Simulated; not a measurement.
# 120-atom supercell of beta-gallia Ga2O3 with displaced atoms

Aim: forces and frontier levels of a cell whose atoms are off their sites, by PBEsol and PBE0.

Method: density functional theory, PAW datasets, plane waves.

**1. The system as built**

120 atoms (48 Ga, 72 O); a = 12.277 Å, b = 9.142 Å, c = 11.621 Å, α = 90.00°, β = 103.72°, γ = 90.00°. All atoms were shaken off their sites by about 0.04 Å along each axis.

The runs, in order: (2) PBEsol single point at the single k point (¼, ¼, ¼), on 1 × data-centre GPU with 4 threads; (3) PBE0 single point at the single k point (¼, ¼, ¼), on 1 × data-centre GPU with 4 threads.

**2. PBEsol single point**

Input file in.yaml:

```yaml
crystal:
  lattice:
    - [12.277475, 0.000000, 0.000875]
    - [0.000000, 9.141769, 0.000000]
    - [-2.757181, 0.000000, 11.289146]
  atoms:
    - { symbol: Ga, position: [0.406807, 0.169343, 0.100957] }
    - { symbol: Ga, position: [0.415072, 0.162089, 0.600710] }
    - { symbol: Ga, position: [0.414042, 0.502032, 0.095578] }
    - { symbol: Ga, position: [0.409823, 0.511333, 0.600745] }
    - { symbol: Ga, position: [0.406056, 0.833138, 0.103045] }
    - { symbol: Ga, position: [0.413418, 0.828654, 0.603461] }
    - { symbol: Ga, position: [0.158345, 0.166204, 0.156184] }
    - { symbol: Ga, position: [0.156862, 0.165111, 0.651354] }
    - { symbol: Ga, position: [0.159874, 0.500744, 0.156564] }
    - { symbol: Ga, position: [0.152415, 0.500404, 0.654707] }
    - { symbol: Ga, position: [0.156036, 0.830336, 0.157129] }
    - { symbol: Ga, position: [0.155399, 0.836281, 0.658369] }
    - { symbol: Ga, position: [0.096059, 0.003693, 0.401220] }
    - { symbol: Ga, position: [0.091665, 0.997882, 0.899458] }
    - { symbol: Ga, position: [0.087491, 0.335002, 0.399892] }
    - { symbol: Ga, position: [0.086680, 0.330280, 0.898548] }
    - { symbol: Ga, position: [0.085156, 0.671631, 0.400992] }
    - { symbol: Ga, position: [0.089502, 0.669891, 0.900293] }
    - { symbol: Ga, position: [0.903561, 0.001980, 0.103293] }
    - { symbol: Ga, position: [0.918735, 0.994985, 0.607096] }
    - { symbol: Ga, position: [0.906802, 0.334139, 0.104842] }
    - { symbol: Ga, position: [0.913207, 0.335747, 0.600857] }
    - { symbol: Ga, position: [0.909031, 0.670037, 0.103604] }
    - { symbol: Ga, position: [0.907252, 0.669438, 0.601707] }
    - { symbol: Ga, position: [0.659675, 0.996806, 0.160186] }
    - { symbol: Ga, position: [0.658829, 0.996759, 0.652260] }
    - { symbol: Ga, position: [0.659708, 0.334222, 0.156529] }
    - { symbol: Ga, position: [0.661655, 0.334945, 0.659824] }
    - { symbol: Ga, position: [0.653065, 0.675147, 0.159323] }
    - { symbol: Ga, position: [0.657054, 0.660536, 0.655962] }
    - { symbol: Ga, position: [0.345928, 0.996701, 0.343256] }
    - { symbol: Ga, position: [0.343013, 0.000701, 0.840748] }
    - { symbol: Ga, position: [0.350537, 0.314729, 0.339185] }
    - { symbol: Ga, position: [0.345269, 0.334816, 0.847807] }
    - { symbol: Ga, position: [0.340522, 0.662118, 0.346304] }
    - { symbol: Ga, position: [0.342938, 0.667376, 0.840996] }
    - { symbol: Ga, position: [0.588498, 0.161804, 0.401186] }
    - { symbol: Ga, position: [0.594921, 0.162240, 0.904353] }
    - { symbol: Ga, position: [0.595303, 0.498741, 0.397621] }
    - { symbol: Ga, position: [0.595408, 0.499695, 0.898969] }
    - { symbol: Ga, position: [0.587809, 0.829790, 0.395422] }
    - { symbol: Ga, position: [0.587187, 0.837193, 0.895754] }
    - { symbol: Ga, position: [0.838626, 0.174415, 0.339901] }
    - { symbol: Ga, position: [0.840824, 0.172164, 0.838815] }
    - { symbol: Ga, position: [0.845471, 0.499297, 0.344561] }
    - { symbol: Ga, position: [0.836696, 0.504337, 0.841530] }
    - { symbol: Ga, position: [0.842072, 0.825974, 0.346261] }
    - { symbol: Ga, position: [0.836710, 0.832451, 0.843001] }
    - { symbol: O, position: [0.337504, 0.167196, 0.449255] }
    - { symbol: O, position: [0.334638, 0.171177, 0.944932] }
    - { symbol: O, position: [0.335637, 0.502108, 0.451011] }
    - { symbol: O, position: [0.334715, 0.493526, 0.941954] }
    - { symbol: O, position: [0.334019, 0.832450, 0.443641] }
    - { symbol: O, position: [0.337030, 0.829465, 0.940900] }
    - { symbol: O, position: [0.324399, 0.170958, 0.209420] }
    - { symbol: O, position: [0.326072, 0.167750, 0.718580] }
    - { symbol: O, position: [0.323219, 0.495396, 0.214775] }
    - { symbol: O, position: [0.325772, 0.501013, 0.719444] }
    - { symbol: O, position: [0.323091, 0.825655, 0.215285] }
    - { symbol: O, position: [0.326097, 0.826878, 0.722389] }
    - { symbol: O, position: [0.004520, 0.170733, 0.369652] }
    - { symbol: O, position: [0.007015, 0.164298, 0.877659] }
    - { symbol: O, position: [0.006328, 0.495511, 0.372942] }
    - { symbol: O, position: [0.002371, 0.498789, 0.870362] }
    - { symbol: O, position: [0.005875, 0.836966, 0.383297] }
    - { symbol: O, position: [0.001212, 0.833185, 0.871691] }
    - { symbol: O, position: [0.157538, 0.993707, 0.059948] }
    - { symbol: O, position: [0.162463, 0.997487, 0.548958] }
    - { symbol: O, position: [0.163752, 0.333775, 0.057298] }
    - { symbol: O, position: [0.162515, 0.332909, 0.555249] }
    - { symbol: O, position: [0.162299, 0.669432, 0.054125] }
    - { symbol: O, position: [0.164545, 0.668380, 0.551174] }
    - { symbol: O, position: [0.837905, 0.987784, 0.444192] }
    - { symbol: O, position: [0.831602, 0.997566, 0.939201] }
    - { symbol: O, position: [0.832242, 0.336362, 0.449132] }
    - { symbol: O, position: [0.841421, 0.332369, 0.949165] }
    - { symbol: O, position: [0.832705, 0.664952, 0.449152] }
    - { symbol: O, position: [0.834699, 0.671722, 0.943998] }
    - { symbol: O, position: [0.178418, 0.003340, 0.281074] }
    - { symbol: O, position: [0.172884, 0.998478, 0.776918] }
    - { symbol: O, position: [0.174113, 0.326318, 0.276520] }
    - { symbol: O, position: [0.170939, 0.328337, 0.780633] }
    - { symbol: O, position: [0.177224, 0.663663, 0.285660] }
    - { symbol: O, position: [0.171961, 0.670026, 0.781401] }
    - { symbol: O, position: [0.829325, 0.996977, 0.226444] }
    - { symbol: O, position: [0.824308, 0.002964, 0.718549] }
    - { symbol: O, position: [0.828737, 0.330149, 0.225479] }
    - { symbol: O, position: [0.827874, 0.331228, 0.722314] }
    - { symbol: O, position: [0.827110, 0.666407, 0.216282] }
    - { symbol: O, position: [0.823731, 0.663303, 0.718155] }
    - { symbol: O, position: [0.493347, 0.990103, 0.124439] }
    - { symbol: O, position: [0.495017, 0.002064, 0.631133] }
    - { symbol: O, position: [0.498144, 0.328636, 0.128761] }
    - { symbol: O, position: [0.495567, 0.333953, 0.632438] }
    - { symbol: O, position: [0.496871, 0.665885, 0.120935] }
    - { symbol: O, position: [0.495390, 0.661087, 0.622557] }
    - { symbol: O, position: [0.503874, 0.992882, 0.376341] }
    - { symbol: O, position: [0.501425, 0.002591, 0.874108] }
    - { symbol: O, position: [0.507609, 0.330439, 0.371717] }
    - { symbol: O, position: [0.505899, 0.332065, 0.872394] }
    - { symbol: O, position: [0.504486, 0.664451, 0.373926] }
    - { symbol: O, position: [0.503644, 0.663305, 0.875823] }
    - { symbol: O, position: [0.660387, 0.162181, 0.055586] }
    - { symbol: O, position: [0.663886, 0.165515, 0.557218] }
    - { symbol: O, position: [0.662718, 0.502568, 0.059364] }
    - { symbol: O, position: [0.662765, 0.497172, 0.550442] }
    - { symbol: O, position: [0.665207, 0.835749, 0.056766] }
    - { symbol: O, position: [0.665757, 0.837410, 0.557725] }
    - { symbol: O, position: [0.669572, 0.165636, 0.274611] }
    - { symbol: O, position: [0.672117, 0.169435, 0.785163] }
    - { symbol: O, position: [0.673471, 0.500242, 0.278446] }
    - { symbol: O, position: [0.669570, 0.498993, 0.781071] }
    - { symbol: O, position: [0.670459, 0.841892, 0.281963] }
    - { symbol: O, position: [0.665408, 0.832242, 0.781772] }
    - { symbol: O, position: [0.001389, 0.161368, 0.128619] }
    - { symbol: O, position: [0.995947, 0.166626, 0.624521] }
    - { symbol: O, position: [0.000037, 0.505580, 0.123305] }
    - { symbol: O, position: [0.997419, 0.501877, 0.631429] }
    - { symbol: O, position: [0.994472, 0.837933, 0.125278] }
    - { symbol: O, position: [0.991251, 0.832327, 0.622205] }
  symmetry: { detect: false }
kpoints:
  mp_grid: { grid: [1, 1, 1], shift: [0.25, 0.25, 0.25] }
hamiltonian:
  xc: pbesol
scf:
  occupations: { method: fermi_dirac, width: 0.01 }
output:
  forces: true
  eigenvalues: true
  stress: true
  populations: true
  eigenstates: { kpoints: [[0.25, 0.25, 0.25]], e_range: [-6.0, 6.0], localisation: true }
```

**3. PBE0 single point**

in.yaml, as its differences from that of step 2:

```diff
@@ -130,3 +130,3 @@
 hamiltonian:
-  xc: pbesol
+  xc: pbe0
 scf:
@@ -136,3 +136,2 @@
   eigenvalues: true
-  stress: true
   populations: true
```

What does the calculation give? Wanted: for each run, top filled to lowest empty; pressure; force change.

The runs gave:

```
 level           time  top filled to lowest empty (eV)  pressure (GPa)  force change (eV/Å rms)
PBEsol     42 s (GPU)                             2.85            1.72                        0
  PBE0  4.3 min (GPU)                             5.45               -                    0.082
```

**What this shows.** At the same k points, PBEsol gives a spacing 2.60 eV smaller than the 5.45 eV of PBE0. Semilocal functionals narrow gaps through self-interaction; exact exchange undoes part of it. The PBE0 single point took about 6.1 times as long as the PBEsol one on the same kind of device. PBE0 forces are 6 % stiffer than those of PBEsol by the slope, and differ by 0.08 eV/Å rms. With one k point the spacing samples only the states that fold onto it, so it can exceed the gap over the zone.
